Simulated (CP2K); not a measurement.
# B2H4F2 (SMILES [BH2-]1[F+][BH2-][F+]1) at GFN2-xTB

Aim: the vertical ionisation energy of B2H4F2 at GFN2-xTB, from 2 runs. 

The calculation is run with CP2K 2026.2.

5 further runs of the same task are left out: 1 that didn't finish, 4 set aside as unsound or not needed.

**1. Starting point**

B2H4F2: 8 atoms, total charge 0, spin state singlet. SMILES: `[BH2-]1[F+][BH2-][F+]1`. The shape is that of a PBE0-D4/def2-TZVP optimisation.

Bond lengths: B1–F2 1.538 Å, F2–B3 1.538 Å, B1–F4 1.538 Å, B3–F4 1.538 Å, B1–H5 1.190 Å, B1–H6 1.190 Å, B3–H7 1.190 Å, B3–H8 1.190 Å. Some angles: B1–F2–B3 91.9°, F2–B1–F4 88.1°, F2–B3–F4 88.1°, B1–F4–B3 91.9°, F2–B1–H5 110.0°, F2–B1–H6 110.0°, F4–B1–H5 110.0°, F4–B1–H6 110.0°, F2–B3–H7 110.0°, F2–B3–H8 110.0°.

**2. The energy at GFN2-xTB**

Input file run.inp:

```
&global
 project run
 run_type ENERGY
 print_level MEDIUM
&end

&force_eval
 method Quickstep
 &dft
  charge 0
  multiplicity 1
  &qs
   method XTB
   eps_default 1.0E-10
   &xtb
    gfn_type TBLITE
    &tblite
     method GFN2
    &end
    check_atomic_charges F
   &end
  &end
  &poisson
   periodic NONE
   poisson_solver ANALYTIC
  &end
  &scf
   scf_guess ATOMIC
   eps_scf 1.0E-07
   max_scf 150
   added_mos 4
   &diagonalization
    algorithm STANDARD
   &end
   &mixing
    method DIRECT_P_MIXING
    alpha 0.4
   &end
   &smear ON
    method FERMI_DIRAC
    electronic_temperature [K] 300
   &end
  &end
  &print
   &moments
    periodic F
    reference COM
    max_moment 1
   &end
   &mo ON
    energies T
    occupation_numbers T
    ndigits 6
    &each
     qs_scf 0
    &end
    add_last NUMERIC
   &end
   &hirshfeld OFF
   &end
  &end
 &end
 &subsys
  &cell
   abc [angstrom] 12.9 13.1 12.4
   periodic NONE
  &end
  &coord
   B     -0.488000     0.947300    -0.293800
   F      0.637300     0.536000     0.670600
   B      0.488000    -0.947200     0.293900
   F     -0.636800    -0.535900    -0.671100
   H     -0.036000     1.557300    -1.210300
   H     -1.440200     1.308400     0.322000
   H      1.440200    -1.309100    -0.321600
   H      0.035400    -1.556800     1.210300
  &end
  &topology
   &center_coordinates
   &end
  &end
 &end
&end
```

Started as:

```sh
$ OMP_NUM_THREADS=1 cp2k.psmp run.inp > run.out
```

What it wrote:

```text
CP2K| version string:                                       CP2K version 2026.2
[...]
 GLOBAL| Method name                                                        CP2K
[...]
 GLOBAL| Run type                                                         ENERGY
[...]
                             - Atoms:                                          8
[...]
                             - Spherical basis functions:                     20
[...]
 Number of electrons:                                                         24
[...]
  *** SCF run converged in    13 steps ***
[...]
  Fermi energy:                                                -0.10813912733554
[...]
 TB_DIPOLE| Moment [Debye]         -0.00037368       0.00046797       0.00071739
 TB_DIPOLE| Derivative [a.u.]       0.00000000       0.00000000       0.00000000
[...]
 ENERGY| Total FORCE_EVAL ( QS ) energy [hartree]            -14.059339415344843
[...]
```

Wall time 0.28 s (1 thread of Arm Neoverse V1, shared host).

**3. The doublet cation**

Input file calc.inp:

```
&GLOBAL
    PROJECT calc
    RUN_TYPE ENERGY
    PRINT_LEVEL MEDIUM
&END GLOBAL

&FORCE_EVAL
    METHOD Quickstep
    &DFT
        CHARGE 1
        MULTIPLICITY 2
        UKS T
        &QS
            METHOD XTB
            EPS_DEFAULT 1.0E-10
            &XTB
                GFN_TYPE TBLITE
                &TBLITE
                    METHOD GFN2
                &END TBLITE
                CHECK_ATOMIC_CHARGES F
            &END XTB
        &END QS
        &POISSON
            PERIODIC NONE
            POISSON_SOLVER ANALYTIC
        &END POISSON
        &SCF
            SCF_GUESS ATOMIC
            EPS_SCF 1.0E-07
            MAX_SCF 150
            ADDED_MOS 4
            &DIAGONALIZATION
                ALGORITHM STANDARD
            &END DIAGONALIZATION
            &MIXING
                METHOD DIRECT_P_MIXING
                ALPHA 0.4
            &END MIXING
            &SMEAR ON
                METHOD FERMI_DIRAC
                ELECTRONIC_TEMPERATURE [K] 300
                FIXED_MAGNETIC_MOMENT 1.0
            &END SMEAR
        &END SCF
        &PRINT
            &MOMENTS
                PERIODIC F
                REFERENCE COM
                MAX_MOMENT 1
            &END MOMENTS
            &MO ON
                ENERGIES T
                OCCUPATION_NUMBERS T
                NDIGITS 6
                &EACH
                    QS_SCF 0
                &END EACH
                ADD_LAST NUMERIC
            &END MO
            &HIRSHFELD OFF
            &END HIRSHFELD
        &END PRINT
    &END DFT
    &SUBSYS
        &CELL
            ABC [angstrom] 12.9 13.1 12.4
            PERIODIC NONE
        &END CELL
        &COORD
            B     -0.488000     0.947300    -0.293800
            F      0.637300     0.536000     0.670600
            B      0.488000    -0.947200     0.293900
            F     -0.636800    -0.535900    -0.671100
            H     -0.036000     1.557300    -1.210300
            H     -1.440200     1.308400     0.322000
            H      1.440200    -1.309100    -0.321600
            H      0.035400    -1.556800     1.210300
        &END COORD
        &TOPOLOGY
            &CENTER_COORDINATES
            &END CENTER_COORDINATES
        &END TOPOLOGY
    &END SUBSYS
&END FORCE_EVAL
```

Started as:

```sh
$ OMP_NUM_THREADS=1 cp2k.psmp -i calc.inp -o calc.out
```

What it wrote:

```text
CP2K| version string:                                       CP2K version 2026.2
[...]
 GLOBAL| Method name                                                        CP2K
[...]
 GLOBAL| Run type                                                         ENERGY
[...]
                             - Atoms:                                          8
[...]
                             - Spherical basis functions:                     20
[...]
 Number of electrons:                                                         12
[...]
  *** SCF run converged in    16 steps ***
[...]
  Fermi energy:                                                -0.52263508771308
[...]
 TB_DIPOLE| Moment [Debye]         -0.00096677      -0.00034363       0.00139282
 TB_DIPOLE| Derivative [a.u.]       0.00000000       0.00000000       0.00000000
[...]
 ENERGY| Total FORCE_EVAL ( QS ) energy [hartree]            -13.511261397644120
[...]
```

It took 0.3 s on 1 thread of Arm Neoverse V1, shared host.

**4. What came out**

At GFN2-xTB:

```
                                                 quantity         value
                             singlet B2H4F2: total energy  -14.05934 Eh
singlet B2H4F2: dipole moment (from atomic charges alone)        0.00 D
                              singlet B2H4F2: HOMO energy     -11.80 eV
                              singlet B2H4F2: LUMO energy      -2.05 eV
                            singlet B2H4F2: HOMO–LUMO gap       9.75 eV
                        singlet B2H4F2: dispersion energy  -7.35 kJ/mol
                             doublet cation: total energy  -13.51126 Eh
       doublet cation: HOMO energy (highest over α and β)     -18.41 eV
        doublet cation: LUMO energy (lowest over α and β)     -18.10 eV
                        doublet cation: dispersion energy  -4.80 kJ/mol
       vertical ionisation energy (to the doublet cation)     14.914 eV
```

What this shows: Removing an electron at fixed nuclei costs 14.91 eV (344 kcal/mol). No empirical shift is applied, and without it xTB methods put this difference several eV too high.
